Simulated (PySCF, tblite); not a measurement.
# SeO₂: changes of charge

Aim: compute the changes of charge of SeO₂ (`O=[Se]=O`).

Programs: tblite 0.8.0 and PySCF 2.14.0, with routines of our own; each step states its level. All values are computed. Atoms count from 0.

## 1. The starting structure

3 atoms, charge 0, multiplicity 1; geometry from: start built from the parent or by distance geometry.

## 2. Geometry optimisation with GFN2-xTB

Job settings and geometry (Å):

```
{"job": {"kind": "relax", "xc": "GFN2-xTB", "basis": "xTB"}, "charge": 0, "multiplicity": 1}
O     -1.528300    -0.086500    -0.005300
Se    -0.031400     0.010100    -0.023000
O      1.582700     0.071300     0.003200
```

Launch:

```console
$ OMP_NUM_THREADS=1 python redox_run.py task.json out
```

One launch serves the whole session: the jobs run in the order shown.

The program printed:

```text
step      E/eV     max force
  0    -301.14898   10.377
  1    -303.12562    5.848
  2    -304.11606    3.838
  3    -304.66430    4.436
  4    -305.25602    4.252
  5    -305.91549    2.216
  6    -305.98322    0.626
  7    -305.99141    0.124
  8    -305.99170    0.011
  9    -305.99170    0.002
```

Relaxation path:

| step | energy from step 0 (eV) | largest force (eV/Å) |
| --- | --- | --- |
| 0 | 0.0000 | 10.3771 |
| 1 | -1.9766 | 5.8475 |
| 2 | -2.9671 | 3.8385 |
| 3 | -3.5153 | 4.4361 |
| 4 | -4.1070 | 4.2517 |
| 5 | -4.7665 | 2.2155 |
| 6 | -4.8342 | 0.6258 |
| 7 | -4.8424 | 0.1237 |
| 8 | -4.8427 | 0.0110 |
| 9 | -4.8427 | 0.0017 |

Close pairs (by a distance rule), those that changed most:

```csv
bond,before (Å),after (Å),change (Å)
O0–Se1,1.500,1.568,+0.067
Se1–O2,1.615,1.568,-0.048
```

The final coordinates are the input of the step that follows.

## 3. Vibrational analysis with GFN2-xTB

Job settings and geometry (Å):

```
{"job": {"kind": "ir", "xc": "GFN2-xTB", "basis": "xTB"}, "charge": 0, "multiplicity": 1}
O     -1.263181    -0.265825     0.199186
Se    -0.006689     0.412848    -0.447298
O      1.292832    -0.152099     0.223006
```

The program printed:

```text
mode    cm-1     km/mol
  1     396.2     58.49
  2     875.9    270.23
  3     899.4     30.35
ZPE 12.989  H(298)-E 24.024  G(298)-E -54.134 kJ/mol  S 262.14 J/(mol K)
```

The strongest bands and the atoms that carry them (share of the mass-weighted mode):

| cm⁻¹ | km/mol | atoms |
| --- | --- | --- |
| 396 | 58.5 | O2 42 %, O0 42 %, Se1 17 % |
| 876 | 270.2 | O0 40 %, O2 39 %, Se1 21 % |
| 899 | 30.4 | O2 44 %, O0 44 %, Se1 12 % |

## 4. Relaxing the molecule at PBE0-D3(BJ)/ma-def2-SVP

Job settings and geometry (Å):

```
{"job": {"xc": "PBE0", "basis": "ma-def2-SVP", "d3": "d3bj", "grid": 1, "kind": "geom"}, "charge": 0, "multiplicity": 1}
O     -1.263181    -0.265825     0.199186
Se    -0.006689     0.412848    -0.447298
O      1.292832    -0.152099     0.223006
```

The program printed:

```text
step   0  E = -2551.07239041  max force = 0.044533
step   1  E = -2551.07678131  max force = 0.012814
step   2  E = -2551.07720089  max force = 0.001891
step   3  E = -2551.07721206  max force = 0.000153
optimisation converged
```

Run time: 5.2 s. Hardware: 1 thread of Arm Neoverse V1, shared host.

The steps of the relaxation:

| step | energy from step 0 (eV) | largest force component (eV/Å) |
| --- | --- | --- |
| 0 | 0.0000 | 2.2900 |
| 1 | -0.1195 | 0.6589 |
| 2 | -0.1309 | 0.0972 |
| 3 | -0.1312 | 0.0079 |

Close pairs (by a distance rule), those that changed most:

```csv
bond,before (Å),after (Å),change (Å)
Se1–O2,1.568,1.607,+0.039
O0–Se1,1.568,1.607,+0.039
```

The end geometry stands in the next job.

| at the end point | value |
| --- | --- |
| point group (found at 0.08 Å tolerance) | C2v |
| rotational constants (GHz, main isotopes) | 29.502, 8.621, 6.671 |
| dipole moment (D) | 2.93 |

## 5. Harmonic vibrations (SeO₂): PBE0-D3(BJ)/ma-def2-SVP

Job settings and geometry (Å):

```
{"job": {"xc": "PBE0", "basis": "ma-def2-SVP", "d3": "d3bj", "grid": 2, "kind": "hessian"}, "charge": 0, "multiplicity": 1}
O     -1.337384    -0.263581     0.185149
Se    -0.005804     0.393715    -0.429005
O      1.366777    -0.134244     0.218938
```

The program printed:

```text
coarse grid: 17696 points
cycle   1  E = -2550.8160977509  dE = -1.974e-01  |g| = 1.099e+00  |ddm| = 2.449e+00
cycle   2  E = -2549.7426094169  dE =  1.073e+00  |g| = 2.500e+00  |ddm| = 3.062e+00
cycle   3  E = -2551.0762609566  dE = -1.334e+00  |g| = 6.231e-02  |ddm| = 2.196e+00
cycle   4  E = -2551.0769097304  dE = -6.488e-04  |g| = 3.662e-02  |ddm| = 1.123e-01
cycle   5  E = -2551.0771987065  dE = -2.890e-04  |g| = 8.348e-03  |ddm| = 2.970e-02
cycle   6  E = -2551.0771925224  dE =  6.184e-06  |g| = 9.548e-03  |ddm| = 1.200e-02
cycle   7  E = -2551.0772111934  dE = -1.867e-05  |g| = 1.994e-03  |ddm| = 7.552e-03
cycle   8  E = -2551.0772120532  dE = -8.599e-07  |g| = 1.411e-04  |ddm| = 1.972e-03
final grid: 35496 points
cycle   9  E = -2551.0772763183  dE = -2.134e-09  |g| = 2.274e-04  |ddm| = 4.790e-04
cycle  10  E = -2551.0772762747  dE =  4.360e-08  |g| = 5.204e-04  |ddm| = 6.192e-04
cycle  11  E = -2551.0772763298  dE = -5.515e-08  |g| = 1.780e-05  |ddm| = 3.922e-04
cycle  12  E = -2551.0772763298  dE =  8.640e-12  |g| = 1.946e-05  |ddm| = 3.157e-05
cycle  13  E = -2551.0772763299  dE = -8.959e-11  |g| = 3.401e-06  |ddm| = 1.593e-05
converged SCF energy = -2551.0772763299

mode    cm-1
  1     372.5
  2     983.5
  3    1025.6
ZPE 14.245  H(298)-E 25.237  G(298)-E -53.008 kJ/mol  S 262.43 J/(mol K)
```

Run time: 16 s. Hardware: 1 thread of Arm Neoverse V1, shared host; peak memory 0.8 GiB.

Zero-point energy 14.24 kJ/mol (xTB gave 12.99).

## 6. Single point (SeO₂): wB97X-D3(BJ)/ma-def2-TZVP

Geometry: PBE0-D3(BJ)/ma-def2-SVP.

Job settings and geometry (Å):

```
{"job": {"kind": "sp", "xc": "wB97X", "basis": "ma-def2-TZVP", "d3": "d3bj", "grid": 2}, "charge": 0, "multiplicity": 1}
O     -1.337384    -0.263581     0.185149
Se    -0.005804     0.393715    -0.429005
O      1.366777    -0.134244     0.218938
```

The program printed:

```text
coarse grid: 17696 points
cycle   1  E = -2551.6939532601  dE = -3.151e-01  |g| = 1.143e+00  |ddm| = 1.909e+00
cycle   2  E = -2551.4219280126  dE =  2.720e-01  |g| = 1.743e+00  |ddm| = 1.567e+00
cycle   3  E = -2551.9367667219  dE = -5.148e-01  |g| = 5.338e-02  |ddm| = 8.856e-01
cycle   4  E = -2551.9373280604  dE = -5.613e-04  |g| = 2.424e-02  |ddm| = 5.842e-02
cycle   5  E = -2551.9374535958  dE = -1.255e-04  |g| = 6.063e-03  |ddm| = 1.588e-02
cycle   6  E = -2551.9374658667  dE = -1.227e-05  |g| = 1.970e-03  |ddm| = 6.355e-03
cycle   7  E = -2551.9374685243  dE = -2.658e-06  |g| = 1.037e-03  |ddm| = 3.582e-03
final grid: 35496 points
cycle   8  E = -2551.9374864500  dE =  3.298e-07  |g| = 1.971e-03  |ddm| = 1.533e-03
cycle   9  E = -2551.9374842753  dE =  2.175e-06  |g| = 4.015e-03  |ddm| = 2.764e-03
cycle  10  E = -2551.9374871784  dE = -2.903e-06  |g| = 7.269e-05  |ddm| = 1.846e-03
cycle  11  E = -2551.9374871824  dE = -3.989e-09  |g| = 8.379e-05  |ddm| = 1.307e-04
converged SCF energy = -2551.9374871824
```

Run time: 3.4 s. Hardware: 1 thread of Arm Neoverse V1, shared host.

Orbitals, density, ELF and potential are computed afterwards from the orbital file.

Frontier orbitals at wB97X/ma-def2-TZVP, with the share of their density that lies nearest to each atom:

```
orbital  energy (eV)                           lies on
   HOMO       -11.73  O0, O2 about 38 % each; Se1 24 %
   LUMO        -2.10  Se1 56 %; O0, O2 about 22 % each
```

ELF in a plane through or near 3 of the atoms.

Ten even steps from ' ' (0.00) to '@' (0.96):
```
                                                        
                                                        
                                                        
                  ..              ....                  
              ..::----..        ..----::..              
            ::==++**++--..    ..--++**++==::            
          ::++##%%%%%%**--    --**%%%%%%##++::          
        ..==##%%@@@@@@##==....==##@@@@@@%%##==..        
        ::++%%%%**::##%%++::::++%%##--**%%%%++::        
        --**%%@@++**==##++::::++%%++**==@@%%**--        
      ..--**%%@@@@%%##==::****::++##%%@@@@%%**--..      
        ::==**######++::==##====::++######**==::        
        ..--==++==----::--####==::----==++==--..        
          ....::....--++::::::::++--....::....          
                  ..==%%@@@@@@@@%%==..                  
                  ..==%%@@@@@@@@%%==..                  
                    ==##@@@@@@@@##==                    
                    ::++##%%%%##++::                    
                        ..::::..                        
                                                        
```
The map spans 7.9 Å across and 6.4 Å up, centred on the molecule. Atoms in the plane (x, y in Å): O0 (1.4, 0.3), Se1 (0.0, -0.6), O2 (-1.4, 0.3).

log10 of the density (e/Å³) in the same plane.

Ten even steps from ' ' (-4.0) to '@' (2.9):
```
                                                        
                                                        
            ................................            
        ....::::::::::::::::::::::::::::::::....        
      ....::::----------::::::::----------::::....      
      ..::::----======------------======----::::..      
    ..::::--====++++++============++++++====--::::..    
    ..::--====++******++++====++++******++====--::..    
  ....::--==++****##****++++++++****%%****++==--::....  
  ..::::--==++**##%%****++++++++****@@##**++==--::....  
  ....::--==++++**********####**********++++==--::....  
    ..::----==++++++++**##@@@@##++++++++++==----::....  
    ..::::----====++++++##%%%%##++++++====----::::..    
    ....::::----======++********++======----::::....    
        ..::::::----====++++++++====----::::::..        
          ....::::----============----::::....          
            ....::::----========----::::....            
              ....::::------------::::....              
                ......::::::::::::......                
                    ................                    
```
The map spans 7.9 Å across and 6.4 Å up, centred on the molecule. Atoms in the plane (x, y in Å): O0 (1.4, 0.3), Se1 (0.0, -0.6), O2 (-1.4, 0.3).

On the surface of density 0.002 e/bohr³ the electrostatic potential runs from -1.21 V near O2 to 2.26 V near Se1.

## 7. Single point (SeO2+ (doublet)): wB97X-D3(BJ)/ma-def2-TZVP

Geometry: PBE0-D3(BJ)/ma-def2-SVP, that of another charge or spin state.

Job settings and geometry (Å):

```
{"job": {"kind": "sp", "xc": "wB97X", "basis": "ma-def2-TZVP", "d3": "d3bj", "grid": 2}, "charge": 1, "multiplicity": 2}
O     -1.337384    -0.263581     0.185149
Se    -0.005804     0.393715    -0.429005
O      1.366777    -0.134244     0.218938
```

The program printed:

```text
final grid: 35496 points
cycle   1  E = -2551.4958705353  dE = -1.307e-09  |g| = 1.901e-05  |ddm| = 3.887e-05
converged SCF energy = -2551.4958705353
```

It took 13 s on 1 thread of Arm Neoverse V1, shared host.

## 8. Relaxing the molecule with GFN2-xTB

This step treats SeO2+ (doublet), labelled `O=[Se+]=O` (the label fixes atoms and charge, not where charge and spin sit).

Job settings and geometry (Å):

```
{"job": {"kind": "relax", "xc": "GFN2-xTB", "basis": "xTB"}, "charge": 1, "multiplicity": 2}
O     -1.321100    -0.269700     0.179900
Se    -0.016500     0.402400    -0.452000
O      1.384200    -0.141900     0.222100
```

The program printed:

```text
step      E/eV     max force
  0    -289.15783    3.744
  1    -289.48416    1.397
  2    -289.50932    0.908
  3    -289.51752    0.172
  4    -289.51805    0.093
  5    -289.51877    0.101
  6    -289.51902    0.055
  7    -289.51906    0.011
  8    -289.51907    0.001
```

The steps of the relaxation:

```
step  energy from step 0 (eV)  largest force (eV/Å)
   0                   0.0000                3.7437
   1                  -0.3263                1.3972
   2                  -0.3515                0.9079
   3                  -0.3597                0.1723
   4                  -0.3602                0.0929
   5                  -0.3609                0.1014
   6                  -0.3612                0.0547
   7                  -0.3612                0.0112
   8                  -0.3612                0.0010
```

Close pairs (by a distance rule), those that changed most:

| bond | before (Å) | after (Å) | change (Å) |
| --- | --- | --- | --- |
| Se1–O2 | 1.647 | 1.526 | -0.121 |
| O0–Se1 | 1.598 | 1.526 | -0.072 |

The end geometry stands in the next job.

## 9. Vibrational analysis with GFN2-xTB

Job settings and geometry (Å):

```
{"job": {"kind": "ir", "xc": "GFN2-xTB", "basis": "xTB"}, "charge": 1, "multiplicity": 2}
O     -1.294657    -0.243537     0.153663
Se     0.002895     0.346588    -0.391130
O      1.338313    -0.112236     0.187443
```

The program printed:

```text
mode    cm-1     km/mol
  1     339.8     37.84
  2     917.5    116.87
  3     928.3      0.02
ZPE 13.073  H(298)-E 24.227  G(298)-E -55.528 kJ/mol  S 267.50 J/(mol K)
```

Which atoms move in the most intense modes:

```
cm⁻¹  km/mol                       atoms
 340    37.8  O2 40 %, O0 40 %, Se1 20 %
 918   116.9  O0 39 %, O2 38 %, Se1 23 %
```

## 10. Geometry optimisation at PBE0-D3(BJ)/ma-def2-SVP

This step treats SeO2+ (doublet), labelled `O=[Se+]=O` (the label fixes atoms and charge, not where charge and spin sit).

Job settings and geometry (Å):

```
{"job": {"xc": "PBE0", "basis": "ma-def2-SVP", "d3": "d3bj", "grid": 1, "kind": "geom"}, "charge": 1, "multiplicity": 2}
O     -1.294657    -0.243537     0.153663
Se     0.002895     0.346588    -0.391130
O      1.338313    -0.112236     0.187443
```

The program printed:

```text
step   0  E = -2550.62534879  max force = 0.087653
step   1  E = -2550.63792341  max force = 0.019102
step   2  E = -2550.63894979  max force = 0.004783
step   3  E = -2550.63903827  max force = 0.000954
step   4  E = -2550.63904354  max force = 0.000678
step   5  E = -2550.63904839  max force = 0.001346
step   6  E = -2550.63905725  max force = 0.002678
step   7  E = -2550.63761957  max force = 0.024472
step   8  E = -2550.63882069  max force = 0.006931
step   9  E = -2550.63903539  max force = 0.003698
step  10  E = -2550.63908316  max force = 0.003532
step  11  E = -2550.63915944  max force = 0.006717
step  12  E = -2550.63932006  max force = 0.009568
step  13  E = -2550.63963618  max force = 0.013249
step  14  E = -2550.64031900  max force = 0.016023
step  15  E = -2550.64159861  max force = 0.016490
step  16  E = -2550.64332501  max force = 0.013128
step  17  E = -2550.64543607  max force = 0.003211
step  18  E = -2550.64554594  max force = 0.003758
step  19  E = -2550.64557910  max force = 0.001050
step  20  E = -2550.64558455  max force = 0.000219
optimisation converged
```

Wall time 47 s (1 thread of Arm Neoverse V1, shared host).

Step by step: (the energy doesn't fall at every step)

```
step  energy from step 0 (eV)  largest force component (eV/Å)
   0                   0.0000                          4.5073
   1                  -0.3422                          0.9823
   2                  -0.3701                          0.2460
   3                  -0.3725                          0.0491
   4                  -0.3727                          0.0349
   5                  -0.3728                          0.0692
   6                  -0.3730                          0.1377
   7                  -0.3339                          1.2584
   8                  -0.3666                          0.3564
   9                  -0.3724                          0.1902
  10                  -0.3737                          0.1816
  11                  -0.3758                          0.3454
  12                  -0.3802                          0.4920
  13                  -0.3888                          0.6813
  14                  -0.4074                          0.8239
  15                  -0.4422                          0.8480
  16                  -0.4892                          0.6751
  17                  -0.5466                          0.1651
  18                  -0.5496                          0.1932
  19                  -0.5505                          0.0540
  20                  -0.5506                          0.0113
```

Close pairs (by a distance rule), those that changed most:

```csv
bond,before (Å),after (Å),change (Å)
O0–Se1,1.526,1.734,+0.208
Se1–O2,1.526,1.576,+0.050
```

The final coordinates are the input of the step that follows.

```
                         at the end point                 value
  point group (found at 0.08 Å tolerance)                    Cs
rotational constants (GHz, main isotopes)  21.962, 9.111, 6.440
                                     ⟨S²⟩                 0.771
```

## 11. Harmonic vibrations (SeO2+ (doublet), O=[Se+]=O): PBE0-D3(BJ)/ma-def2-SVP

Job settings and geometry (Å):

```
{"job": {"xc": "PBE0", "basis": "ma-def2-SVP", "d3": "d3bj", "grid": 2, "kind": "hessian"}, "charge": 1, "multiplicity": 2}
O     -1.302707    -0.330615     0.262958
Se     0.035372     0.463668    -0.502835
O      1.313870    -0.142470     0.191759
```

The program printed:

```text
coarse grid: 17696 points
cycle   1  E = -2550.3325913170  dE =  1.674e-01  |g| = 7.314e-01  |ddm| = 1.715e+00
cycle   2  E = -2548.7792485078  dE =  1.553e+00  |g| = 1.964e+00  |ddm| = 2.416e+00
cycle   3  E = -2550.2533281907  dE = -1.474e+00  |g| = 9.080e-01  |ddm| = 1.753e+00
cycle   4  E = -2550.5565566388  dE = -3.032e-01  |g| = 4.019e-01  |ddm| = 8.886e-01
cycle   5  E = -2550.6253340982  dE = -6.878e-02  |g| = 9.940e-02  |ddm| = 2.484e-01
cycle   6  E = -2550.6331721333  dE = -7.838e-03  |g| = 6.412e-02  |ddm| = 1.458e-01
cycle   7  E = -2550.6379262911  dE = -4.754e-03  |g| = 3.898e-02  |ddm| = 1.186e-01
cycle   8  E = -2550.6418045435  dE = -3.878e-03  |g| = 2.222e-02  |ddm| = 1.306e-01
cycle   9  E = -2550.6447149385  dE = -2.910e-03  |g| = 1.187e-02  |ddm| = 1.596e-01
cycle  10  E = -2550.6454134414  dE = -6.985e-04  |g| = 8.536e-03  |ddm| = 8.260e-02
cycle  11  E = -2550.6455568049  dE = -1.434e-04  |g| = 6.545e-03  |ddm| = 5.218e-02
cycle  12  E = -2550.6455624935  dE = -5.689e-06  |g| = 3.618e-03  |ddm| = 1.724e-02
cycle  13  E = -2550.6455840553  dE = -2.156e-05  |g| = 4.330e-04  |ddm| = 1.838e-02
cycle  14  E = -2550.6455843831  dE = -3.278e-07  |g| = 1.286e-04  |ddm| = 1.270e-03
final grid: 35496 points
cycle  15  E = -2550.6456320604  dE = -6.512e-08  |g| = 1.208e-04  |ddm| = 4.685e-04
cycle  16  E = -2550.6456320658  dE = -5.364e-09  |g| = 2.786e-04  |ddm| = 4.210e-04
cycle  17  E = -2550.6456321032  dE = -3.747e-08  |g| = 7.734e-05  |ddm| = 2.206e-04
cycle  18  E = -2550.6456321172  dE = -1.401e-08  |g| = 6.990e-05  |ddm| = 1.763e-04
cycle  19  E = -2550.6456321460  dE = -2.876e-08  |g| = 4.718e-05  |ddm| = 4.457e-04
cycle  20  E = -2550.6456321613  dE = -1.531e-08  |g| = 2.142e-05  |ddm| = 4.139e-04
cycle  21  E = -2550.6456321657  dE = -4.393e-09  |g| = 1.154e-05  |ddm| = 2.419e-04
cycle  22  E = -2550.6456321666  dE = -9.004e-10  |g| = 3.081e-06  |ddm| = 1.337e-04
cycle  23  E = -2550.6456321666  dE = -4.002e-11  |g| = 1.372e-06  |ddm| = 1.796e-05
converged SCF energy = -2550.6456321666

mode    cm-1
  1     247.2
  2     675.8
  3    1061.8
ZPE 11.872  H(298)-E 23.474  G(298)-E -59.682 kJ/mol  S 278.91 J/(mol K)
```

It took 30 s on 1 thread of Arm Neoverse V1, shared host; peak memory 0.87 GiB.

Zero-point energy 11.87 kJ/mol (xTB gave 13.07).

## 12. Single point (SeO2): wB97X-D3(BJ)/ma-def2-TZVP

Geometry: PBE0-D3(BJ)/ma-def2-SVP, that of another charge or spin state.

Job settings and geometry (Å):

```
{"job": {"kind": "sp", "xc": "wB97X", "basis": "ma-def2-TZVP", "d3": "d3bj", "grid": 2}, "charge": 0, "multiplicity": 1}
O     -1.302707    -0.330615     0.262958
Se     0.035372     0.463668    -0.502835
O      1.313870    -0.142470     0.191759
```

The program printed:

```text
coarse grid: 17696 points
cycle   1  E = -2551.6326331437  dE = -3.914e-01  |g| = 1.203e+00  |ddm| = 1.866e+00
cycle   2  E = -2551.0753561038  dE =  5.573e-01  |g| = 2.121e+00  |ddm| = 1.785e+00
cycle   3  E = -2551.8892258772  dE = -8.139e-01  |g| = 3.942e-01  |ddm| = 1.141e+00
cycle   4  E = -2551.9148232353  dE = -2.560e-02  |g| = 1.437e-01  |ddm| = 2.485e-01
cycle   5  E = -2551.9185430881  dE = -3.720e-03  |g| = 2.156e-02  |ddm| = 7.233e-02
cycle   6  E = -2551.9186586726  dE = -1.156e-04  |g| = 6.765e-03  |ddm| = 1.451e-02
cycle   7  E = -2551.9186773941  dE = -1.872e-05  |g| = 2.113e-03  |ddm| = 7.940e-03
cycle   8  E = -2551.9186807682  dE = -3.374e-06  |g| = 5.927e-04  |ddm| = 3.965e-03
final grid: 35496 points
cycle   9  E = -2551.9186748319  dE = -2.665e-07  |g| = 7.190e-04  |ddm| = 1.156e-03
cycle  10  E = -2551.9186746142  dE =  2.177e-07  |g| = 1.403e-03  |ddm| = 1.076e-03
cycle  11  E = -2551.9186749866  dE = -3.724e-07  |g| = 1.449e-04  |ddm| = 6.858e-04
cycle  12  E = -2551.9186749997  dE = -1.308e-08  |g| = 1.101e-04  |ddm| = 2.204e-04
cycle  13  E = -2551.9186750050  dE = -5.334e-09  |g| = 3.939e-05  |ddm| = 1.538e-04
converged SCF energy = -2551.9186750050
```

It took 2.4 s on 1 thread of Arm Neoverse V1, shared host.

[end of part 1 of 3]
